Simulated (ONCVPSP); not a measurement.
# Fe, ONCV: a sweep of the debl of the d channel, part 2 of 2

Aim: generate and test one potential in full, then change the debl of the d channel and see what happens to hardness, ghosts and transferability.

ONCVPSP 4.0.1; first potential PBE, scalar-relativistic. The steps go on from the part before.

## (6) Variant: debl of the d channel (Ha) = 0.2

The input, Fe.dat:

```
# ATOM AND REFERENCE CONFIGURATION
# atsym  z   nc   nv     iexc    psfile
  Fe 26.00    5    2        4      upf
#
#   n    l    f
    1    0    2.00
    2    0    2.00
    2    1    6.00
    3    0    2.00
    3    1    6.00
    3    2    6.00
    4    0    1.00
#
# PSEUDOPOTENTIAL AND OPTIMIZATION
# lmax
    2
#
#   l,   rc,      ep,       ncon, nbas, qcut
    0    2.40    0.00    4    9    2.90
    1    2.20    0.18    3    6    4.10
    2    1.20    0.00    3    8   15.60
#
# LOCAL POTENTIAL
# lloc, lpopt,  rc(5),   dvloc0
    4    5    0.90    0.00
#
# VANDERBILT-KLEINMAN-BYLANDER PROJECTORs
# l, nproj, debl
    0    1    3.40
    1    2    0.60
    2    3    0.20
#
# MODEL CORE CHARGE
# icmod, fcfact, rcfact
    3    3.00    1.75
#
# LOG DERIVATIVE ANALYSIS
# epsh1, epsh2, depsh
   -2.00    5.00    0.02
#
# OUTPUT GRID
# rlmax, drl
    6.00    0.01
#
# TEST CONFIGURATIONS
# ncnf
    4
# nvcnf
#   n    l    f
    2
    3    2    6.00
    4    0    2.00
#
    2
    3    2    6.00
    4    0    0.00
#
    2
    3    2    5.00
    4    0    0.00
#
    2
    3    2    6.50
    4    0    1.50
#
```

Started as:

```bash
oncvpsp.x < Fe.dat > Fe.out
```

What the program wrote to Fe.out (without the consistency checks and plot data):

```text
ONCVPSP  (Optimized Norm-Conservinng Vanderbilt PSeudopotential)
scalar-relativistic version 4.0.1

[... all-electron levels as in step 2 ...]

Begin loop to  construct optimized pseudo wave functions
and semi-local pseudopoentials for all angular momenta

Calculating optimized projector #   1

 for l=   0

    Fraction of norm inside rc  0.422374
    Optimizing pswf for qcut=   2.91 a_B^-1,  ecut=   4.23 Ha
    Residual kinetic energy error=  7.56D-04 Ha

    Energy error per electron        Cutoff
         Ha          eV             Ha
         0.01000     0.27211        2.50
         0.00100     0.02721        4.07
         0.00010     0.00272       22.10
         0.00001     0.00027       40.34

WARNING wellstate: moderately localized bound state found for n= 4 l=  1
WARNING scattering state with energy  0.05000000
WARNING will be used for the first projector

   Wellstate for l =  1  n =  5
     eigenvalue =   0.0500
     asymptotic potential =   0.5500
     half-point radius =  9.0962

   Wellstate for l =  1  n =  5
     eigenvalue =   0.6500
     asymptotic potential =   1.1500
     half-point radius =  4.2127

Calculating optimized projector #   1

 for l=   1

    Fraction of norm inside rc  0.104389
    Optimizing pswf for qcut=   4.11 a_B^-1,  ecut=   8.44 Ha
    Residual kinetic energy error=  2.64D-06 Ha

    Energy error per electron        Cutoff
         Ha          eV             Ha
         0.01000     0.27211        1.21
         0.00100     0.02721        4.32
         0.00010     0.00272        6.23
         0.00001     0.00027        7.62

Calculating optimized projector #   2

 for l=   1

    Fraction of norm inside rc  0.220100
    Optimizing pswf for qcut=   4.11 a_B^-1,  ecut=   8.44 Ha
    Residual kinetic energy error=  3.30D-04 Ha

    Energy error per electron        Cutoff
         Ha          eV             Ha
         0.01000     0.27211        3.53
         0.00100     0.02721        5.58
         0.00010     0.00272       27.69
         0.00001     0.00027       44.61

WARNING wellstate: negative energy specified for n= 4 l=  2
WARNING scattering state with energy  0.25000000
WARNING will be used for the first projector

   Wellstate for l =  2  n =  4
     eigenvalue =   0.2500
     asymptotic potential =   0.7500
     half-point radius =  4.1423

   Wellstate for l =  2  n =  5
     eigenvalue =   0.4500
     asymptotic potential =   0.9500
     half-point radius =  6.8520

Calculating optimized projector #   1

 for l=   2

    Fraction of norm inside rc  0.653386
    Optimizing pswf for qcut=  15.61 a_B^-1,  ecut= 121.89 Ha
    Residual kinetic energy error=  6.31D-09 Ha

    Energy error per electron        Cutoff
         Ha          eV             Ha
         0.01000     0.27211       62.73
         0.00100     0.02721       77.22
         0.00010     0.00272       89.07
         0.00001     0.00027       98.91

Calculating optimized projector #   2

 for l=   2

    Fraction of norm inside rc  0.080957
    Optimizing pswf for qcut=  15.61 a_B^-1,  ecut= 121.89 Ha
    Residual kinetic energy error=  1.43D-09 Ha

    Energy error per electron        Cutoff
         Ha          eV             Ha
         0.01000     0.27211       52.01
         0.00100     0.02721       68.75
         0.00010     0.00272       82.65
         0.00001     0.00027       94.29

Calculating optimized projector #   3

 for l=   2

    Fraction of norm inside rc  0.043403
    Optimizing pswf for qcut=  15.61 a_B^-1,  ecut= 121.89 Ha
    Residual kinetic energy error=  1.02D-09 Ha

    Energy error per electron        Cutoff
         Ha          eV             Ha
         0.01000     0.27211       47.98
         0.00100     0.02721       65.68
         0.00010     0.00272       80.06
         0.00001     0.00027       92.46

Construct Vanderbilt / Kleinmman-Bylander projectors

B matrix Hermiticity error, ll=   1
   1   2   -1.6533E-05

  Orthonormal projector coefficients  4.8475E+00  7.2764E-01

B matrix Hermiticity error, ll=   2
   1   2    7.4853E-05
   1   3   -6.9874E-05
   2   3    5.5639E-06

  Orthonormal projector coefficients -1.3656E+01 -5.0352E+00 -6.9488E-01

Model core correction analysis
  based on d2Exc/dn_idn_j

d2excae - all-electron derivatives

   -2.633590D-02   -9.374847D-03
   -9.371761D-03   -4.252171D-02

d2excps - pseudofunction derivatives with no core correction

   -5.089999D-02   -1.100319D-02
   -1.099622D-02   -4.609571D-02

rms 2nd derivative error    1.246453E-02

rmatch, rhocmatch    1.2760    1.9389

Teter function model core charge with specified parameters

d2excps - pseudofunction derivatives with core correction

   -3.876389D-02   -7.526835D-03
   -7.526910D-03   -3.337457D-02

rms 2nd derivative error    7.825340E-03

Pseudoatom total energy  -20.908806

Diagnostic tests using Vanderbilt-Kleinman-Bylander pseudopotentials
  1 or more projectors used as specified by nproj input data

   l    rcore       rmatch      e in        delta e   norm test  slope test

   0   2.4056632   2.4787044  -0.4530764  -0.0000009   0.9999999   1.0000129

   1   2.2123972   2.2795704   0.0500000  -0.0000118   0.9999913   0.9999913
   1   2.2123972   2.2795704   0.6500000   0.0000852   1.0000322   1.0000322

   2   1.2019020   1.2383944  -0.5863775  -0.0000095   1.0001090   1.0001035
   2   1.2019020   1.2383944   0.2500000  -0.0000093   1.0002220   1.0002220
   2   1.2019020   1.2383944   0.4500000  -0.0000089   1.0002367   1.0002367

 Testing for bound ghosts
   n   l    E NL Schr. Eq   E Basis Diag.   E Cutoff

       0                       -6.869066     45.08  WARNING - GHOST(-)
   1   0       -0.453077       -0.451841     45.08

   2   1       -0.269854       -0.255570     31.27

   3   2       -0.586387       -0.577348    306.64

 Testing for highly-localized positive-energy ghosts
       l    <radius>/rc     E Basis Diag.   E Cutoff

       1        0.276851        0.418458     31.27  WARNING - GHOST(+)

Test configuration 0

   n   l     f        eae           eps        diff
   1   0  2.0000 -257.52143923
   2   0  2.0000  -30.43309633
   2   1  6.0000  -25.97699549
   3   0  2.0000   -3.76841372
   3   1  6.0000   -2.52035344
   3   2  6.0000   -0.58637748   -0.58638701   -9.53D-06
   4   0  1.0000   -0.45307640   -0.45307726   -8.55D-07

    Total energies and differences
      AE_ref= -1.27212896D+03  AE_tst= -1.27212896D+03  dif=  0.00D+00
      PS_ref= -2.09088058D+01  PS_tst= -2.09088058D+01  dif= -1.14D-13
      PSP excitation error=  1.14D-13

Test configuration 1

   n   l     f        eae           eps        diff
   1   0  2.0000 -257.20572988
   2   0  2.0000  -30.12438750
   2   1  6.0000  -25.66770032
   3   0  2.0000   -3.45509099
   3   1  6.0000   -2.20653441
   3   2  6.0000   -0.27580115   -0.27656876   -7.68D-04
   4   0  2.0000   -0.19448241   -0.19101610    3.47D-03

    Total energies and differences
      AE_ref= -1.27212896D+03  AE_tst= -1.27244976D+03  dif= -3.21D-01
      PS_ref= -2.09088058D+01  PS_tst= -2.12272005D+01  dif= -3.18D-01
      PSP excitation error= -2.40D-03

Test configuration 2

   n   l     f        eae           eps        diff
   1   0  2.0000 -257.89188151
   2   0  2.0000  -30.79313517
   2   1  6.0000  -26.33789794
   3   0  2.0000   -4.13325749
   3   1  6.0000   -2.88533696
   3   2  6.0000   -0.94508788   -0.94894118   -3.85D-03

    Total energies and differences
      AE_ref= -1.27212896D+03  AE_tst= -1.27153351D+03  dif=  5.95D-01
      PS_ref= -2.09088058D+01  PS_tst= -2.03080144D+01  dif=  6.01D-01
      PSP excitation error= -5.34D-03

Test configuration 3

   n   l     f        eae           eps        diff
   1   0  2.0000 -258.60395753
   2   0  2.0000  -31.52836909
   2   1  6.0000  -27.07108001
   3   0  2.0000   -4.82036848
   3   1  6.0000   -3.56325652
   3   2  5.0000   -1.58812892   -1.61399541   -2.59D-02

    Total energies and differences
      AE_ref= -1.27212896D+03  AE_tst= -1.27027584D+03  dif=  1.85D+00
      PS_ref= -2.09088058D+01  PS_tst= -1.90369359D+01  dif=  1.87D+00
      PSP excitation error= -1.87D-02

Test configuration 4

   n   l     f        eae           eps        diff
   1   0  2.0000 -257.11565437
   2   0  2.0000  -30.02240611
   2   1  6.0000  -25.56684227
   3   0  2.0000   -3.36437233
   3   1  6.0000   -2.11865780
   3   2  6.5000   -0.20143594   -0.19817351    3.26D-03
   4   0  1.5000   -0.17417484   -0.17215284    2.02D-03

    Total energies and differences
      AE_ref= -1.27212896D+03  AE_tst= -1.27247649D+03  dif= -3.48D-01
      PS_ref= -2.09088058D+01  PS_tst= -2.12545231D+01  dif= -3.46D-01
      PSP excitation error= -1.81D-03
```

It took 3 s on 1 thread, shared host.

The projector energies used in the p channel were 0.050, 0.650 Ha; the program set a typed value aside. The projector energies used in the d channel were -0.586, 0.250, 0.450 Ha; the program set a typed value aside.

The tests as a table, with energies relative to 3d6 4s1.

```tsv
valence configuration	charge	ΔE all-electron (eV)	error AE − PS (meV)
3d6 4s2	0	-8.729	-65
3d6 4s0	+2	16.203	-145
3d5 4s0	+3	50.427	-509
3d6.5 4s1.5	0	-9.457	-49
```

With this change the loose cutoff stays at 77 Ha, the largest test error goes from -512 to -509 meV and a bound ghost remains (s).

## (7) Variant: debl of the d channel (Ha) = 0.95

Edit Fe.dat of step 6 so:

```diff
@@ -30,3 +30,3 @@
     1    2    0.60
-    2    3    0.20
+    2    3    0.95
 #
```

Started as:

```bash
oncvpsp.x < Fe.dat > Fe.out
```

The output, Fe.out (without the consistency checks and plot data):

```text
ONCVPSP  (Optimized Norm-Conservinng Vanderbilt PSeudopotential)
scalar-relativistic version 4.0.1

[... all-electron levels as in step 2 ...]

Begin loop to  construct optimized pseudo wave functions
and semi-local pseudopoentials for all angular momenta

Calculating optimized projector #   1

 for l=   0

    Fraction of norm inside rc  0.422374
    Optimizing pswf for qcut=   2.91 a_B^-1,  ecut=   4.23 Ha
    Residual kinetic energy error=  7.56D-04 Ha

    Energy error per electron        Cutoff
         Ha          eV             Ha
         0.01000     0.27211        2.50
         0.00100     0.02721        4.07
         0.00010     0.00272       22.10
         0.00001     0.00027       40.34

WARNING wellstate: moderately localized bound state found for n= 4 l=  1
WARNING scattering state with energy  0.05000000
WARNING will be used for the first projector

   Wellstate for l =  1  n =  5
     eigenvalue =   0.0500
     asymptotic potential =   0.5500
     half-point radius =  9.0962

   Wellstate for l =  1  n =  5
     eigenvalue =   0.6500
     asymptotic potential =   1.1500
     half-point radius =  4.2127

Calculating optimized projector #   1

 for l=   1

    Fraction of norm inside rc  0.104389
    Optimizing pswf for qcut=   4.11 a_B^-1,  ecut=   8.44 Ha
    Residual kinetic energy error=  2.64D-06 Ha

    Energy error per electron        Cutoff
         Ha          eV             Ha
         0.01000     0.27211        1.21
         0.00100     0.02721        4.32
         0.00010     0.00272        6.23
         0.00001     0.00027        7.62

Calculating optimized projector #   2

 for l=   1

    Fraction of norm inside rc  0.220100
    Optimizing pswf for qcut=   4.11 a_B^-1,  ecut=   8.44 Ha
    Residual kinetic energy error=  3.30D-04 Ha

    Energy error per electron        Cutoff
         Ha          eV             Ha
         0.01000     0.27211        3.53
         0.00100     0.02721        5.58
         0.00010     0.00272       27.69
         0.00001     0.00027       44.61

   Wellstate for l =  2  n =  4
     eigenvalue =   0.3636
     asymptotic potential =   0.8636
     half-point radius =  3.6014

   Wellstate for l =  2  n =  5
     eigenvalue =   1.3136
     asymptotic potential =   1.8136
     half-point radius =  3.8752

Calculating optimized projector #   1

 for l=   2

    Fraction of norm inside rc  0.653386
    Optimizing pswf for qcut=  15.61 a_B^-1,  ecut= 121.89 Ha
    Residual kinetic energy error=  6.31D-09 Ha

    Energy error per electron        Cutoff
         Ha          eV             Ha
         0.01000     0.27211       62.73
         0.00100     0.02721       77.22
         0.00010     0.00272       89.07
         0.00001     0.00027       98.91

Calculating optimized projector #   2

 for l=   2

    Fraction of norm inside rc  0.091958
    Optimizing pswf for qcut=  15.61 a_B^-1,  ecut= 121.89 Ha
    Residual kinetic energy error=  1.91D-09 Ha

    Energy error per electron        Cutoff
         Ha          eV             Ha
         0.01000     0.27211       53.69
         0.00100     0.02721       70.21
         0.00010     0.00272       83.96
         0.00001     0.00027       95.31

Calculating optimized projector #   3

 for l=   2

    Fraction of norm inside rc  0.056692
    Optimizing pswf for qcut=  15.61 a_B^-1,  ecut= 121.89 Ha
    Residual kinetic energy error=  4.04D-09 Ha

    Energy error per electron        Cutoff
         Ha          eV             Ha
         0.01000     0.27211       54.42
         0.00100     0.02721       71.46
         0.00010     0.00272       85.32
         0.00001     0.00027       96.99

Construct Vanderbilt / Kleinmman-Bylander projectors

B matrix Hermiticity error, ll=   1
   1   2   -1.6533E-05

  Orthonormal projector coefficients  4.8475E+00  7.2764E-01

B matrix Hermiticity error, ll=   2
   1   2    9.2127E-05
   1   3   -1.5902E-04
   2   3    3.6185E-05

  Orthonormal projector coefficients -1.3567E+01 -4.9683E+00 -6.7353E-01

Model core correction analysis
  based on d2Exc/dn_idn_j

d2excae - all-electron derivatives

   -2.633590D-02   -9.374847D-03
   -9.371761D-03   -4.252171D-02

d2excps - pseudofunction derivatives with no core correction

   -5.089998D-02   -1.100317D-02
   -1.099619D-02   -4.609578D-02

rms 2nd derivative error    1.246453E-02

rmatch, rhocmatch    1.2760    1.9389

Teter function model core charge with specified parameters

d2excps - pseudofunction derivatives with core correction

   -3.876399D-02   -7.526813D-03
   -7.526887D-03   -3.337459D-02

rms 2nd derivative error    7.825377E-03

Pseudoatom total energy  -20.908782

Diagnostic tests using Vanderbilt-Kleinman-Bylander pseudopotentials
  1 or more projectors used as specified by nproj input data

   l    rcore       rmatch      e in        delta e   norm test  slope test

   0   2.4056632   2.4787044  -0.4530764  -0.0000009   0.9999999   1.0000129

   1   2.2123972   2.2795704   0.0500000  -0.0000118   0.9999913   0.9999913
   1   2.2123972   2.2795704   0.6500000   0.0000852   1.0000322   1.0000322

   2   1.2019020   1.2383944  -0.5863775  -0.0000111   1.0001095   1.0001012
   2   1.2019020   1.2383944   0.3636225  -0.0000103   1.0002286   1.0002286
   2   1.2019020   1.2383944   1.3136225  -0.0000006   1.0002883   1.0002883

 Testing for bound ghosts
   n   l    E NL Schr. Eq   E Basis Diag.   E Cutoff

       0                       -6.869066     45.08  WARNING - GHOST(-)
   1   0       -0.453077       -0.451841     45.08

   2   1       -0.269854       -0.255570     31.27

   3   2       -0.586389       -0.577349    306.64

 Testing for highly-localized positive-energy ghosts
       l    <radius>/rc     E Basis Diag.   E Cutoff

       1        0.276851        0.418458     31.27  WARNING - GHOST(+)

Test configuration 0

   n   l     f        eae           eps        diff
   1   0  2.0000 -257.52143923
   2   0  2.0000  -30.43309633
   2   1  6.0000  -25.97699549
   3   0  2.0000   -3.76841372
   3   1  6.0000   -2.52035344
   3   2  6.0000   -0.58637748   -0.58638854   -1.11D-05
   4   0  1.0000   -0.45307640   -0.45307726   -8.55D-07

    Total energies and differences
      AE_ref= -1.27212896D+03  AE_tst= -1.27212896D+03  dif=  0.00D+00
      PS_ref= -2.09087823D+01  PS_tst= -2.09087823D+01  dif= -3.20D-14
      PSP excitation error=  3.20D-14

Test configuration 1

   n   l     f        eae           eps        diff
   1   0  2.0000 -257.20572988
   2   0  2.0000  -30.12438750
   2   1  6.0000  -25.66770032
   3   0  2.0000   -3.45509099
   3   1  6.0000   -2.20653441
   3   2  6.0000   -0.27580115   -0.27657008   -7.69D-04
   4   0  2.0000   -0.19448241   -0.19101608    3.47D-03

    Total energies and differences
      AE_ref= -1.27212896D+03  AE_tst= -1.27244976D+03  dif= -3.21D-01
      PS_ref= -2.09087823D+01  PS_tst= -2.12271770D+01  dif= -3.18D-01
      PSP excitation error= -2.40D-03

Test configuration 2

   n   l     f        eae           eps        diff
   1   0  2.0000 -257.89188151
   2   0  2.0000  -30.79313517
   2   1  6.0000  -26.33789794
   3   0  2.0000   -4.13325749
   3   1  6.0000   -2.88533696
   3   2  6.0000   -0.94508788   -0.94894298   -3.86D-03

    Total energies and differences
      AE_ref= -1.27212896D+03  AE_tst= -1.27153351D+03  dif=  5.95D-01
      PS_ref= -2.09087823D+01  PS_tst= -2.03079910D+01  dif=  6.01D-01
      PSP excitation error= -5.34D-03

Test configuration 3

   n   l     f        eae           eps        diff
   1   0  2.0000 -258.60395753
   2   0  2.0000  -31.52836909
   2   1  6.0000  -27.07108001
   3   0  2.0000   -4.82036848
   3   1  6.0000   -3.56325652
   3   2  5.0000   -1.58812892   -1.61399801   -2.59D-02

    Total energies and differences
      AE_ref= -1.27212896D+03  AE_tst= -1.27027584D+03  dif=  1.85D+00
      PS_ref= -2.09087823D+01  PS_tst= -1.90369102D+01  dif=  1.87D+00
      PSP excitation error= -1.87D-02

Test configuration 4

   n   l     f        eae           eps        diff
   1   0  2.0000 -257.11565437
   2   0  2.0000  -30.02240611
   2   1  6.0000  -25.56684227
   3   0  2.0000   -3.36437233
   3   1  6.0000   -2.11865780
   3   2  6.5000   -0.20143594   -0.19817447    3.26D-03
   4   0  1.5000   -0.17417484   -0.17215273    2.02D-03

    Total energies and differences
      AE_ref= -1.27212896D+03  AE_tst= -1.27247649D+03  dif= -3.48D-01
      PS_ref= -2.09087823D+01  PS_tst= -2.12545007D+01  dif= -3.46D-01
      PSP excitation error= -1.81D-03
```

Run time: 3 s. Hardware: 1 thread, shared host.

The projector energies used in the p channel were 0.050, 0.650 Ha; the program set a typed value aside.

Energies count from the reference configuration 3d6 4s1; the error is all-electron less pseudo.

```csv
valence configuration,charge,ΔE all-electron (eV),error AE − PS (meV)
3d6 4s2,0,-8.729,-65
3d6 4s0,+2,16.203,-145
3d5 4s0,+3,50.427,-509
3d6.5 4s1.5,0,-9.457,-49
```

With this change the loose cutoff stays at 77 Ha, the largest test error goes from -512 to -509 meV and a bound ghost remains (s).

## (8) Results

What follows sums up all 2 parts.

Cutoffs, loose and tight: the cutoffs (Ha) at which the residual kinetic energy of the hardest occupied pseudo-wave falls to 1 and 0.1 mHa per electron; empty and scattering waves don't count. The number of plane waves in a given cell goes as the cutoff to the power 3/2; it is given for the loose cutoff, relative to the first potential. Test errors are all-electron less pseudo. The phase difference is the largest within 0.5 Ha of zero, over the channels with partial waves. The table holds 3 more runs of the series, not printed above.

| debl of the d channel (Ha) | outcome | cutoff, loose | cutoff, tight | plane waves, relative | bound ghosts | largest test error (meV) | phase difference near zero (rad) |
| --- | --- | --- | --- | --- | --- | --- | --- |
| 0.2 | generated | 77 Ha | 89 Ha | 1.00 | s | -509 | 0.019 |
| 0.3 | generated | 77 Ha | 89 Ha | 1.00 | s | -509 | 0.019 |
| 0.45 | generated | 77 Ha | 89 Ha | 1.00 | s | -509 | 0.019 |
| 0.7 | generated | 77 Ha | 89 Ha | 1.00 | s | -509 | 0.019 |
| 0.95 | generated | 77 Ha | 89 Ha | 1.00 | s | -509 | 0.019 |
| 2.4 (first) | generated | 77 Ha | 89 Ha | 1.00 | s | -512 | 0.019 |

What this shows: Over this range the loose cutoff stays at 77 Ha. Over this range the largest test error hardly moves (509 meV to 512 meV). Every potential shown has a bound ghost; this setting does not remove it.

The first potential by itself. A bound ghost (s) makes it unfit for use: electrons can fall into a state that the atom doesn't have. By total energies transferability is poor: the largest error is 512 meV on 50.4 eV, for 3d5 4s0. That test lies far up in energy; among those under 40 eV, nearer to bonding, the largest error is 145 meV. By its cutoff, 77 Ha for the looser tolerance, it is very hard. At the looser tolerance the 3d wave is the slowest; 4s needs 4 Ha.
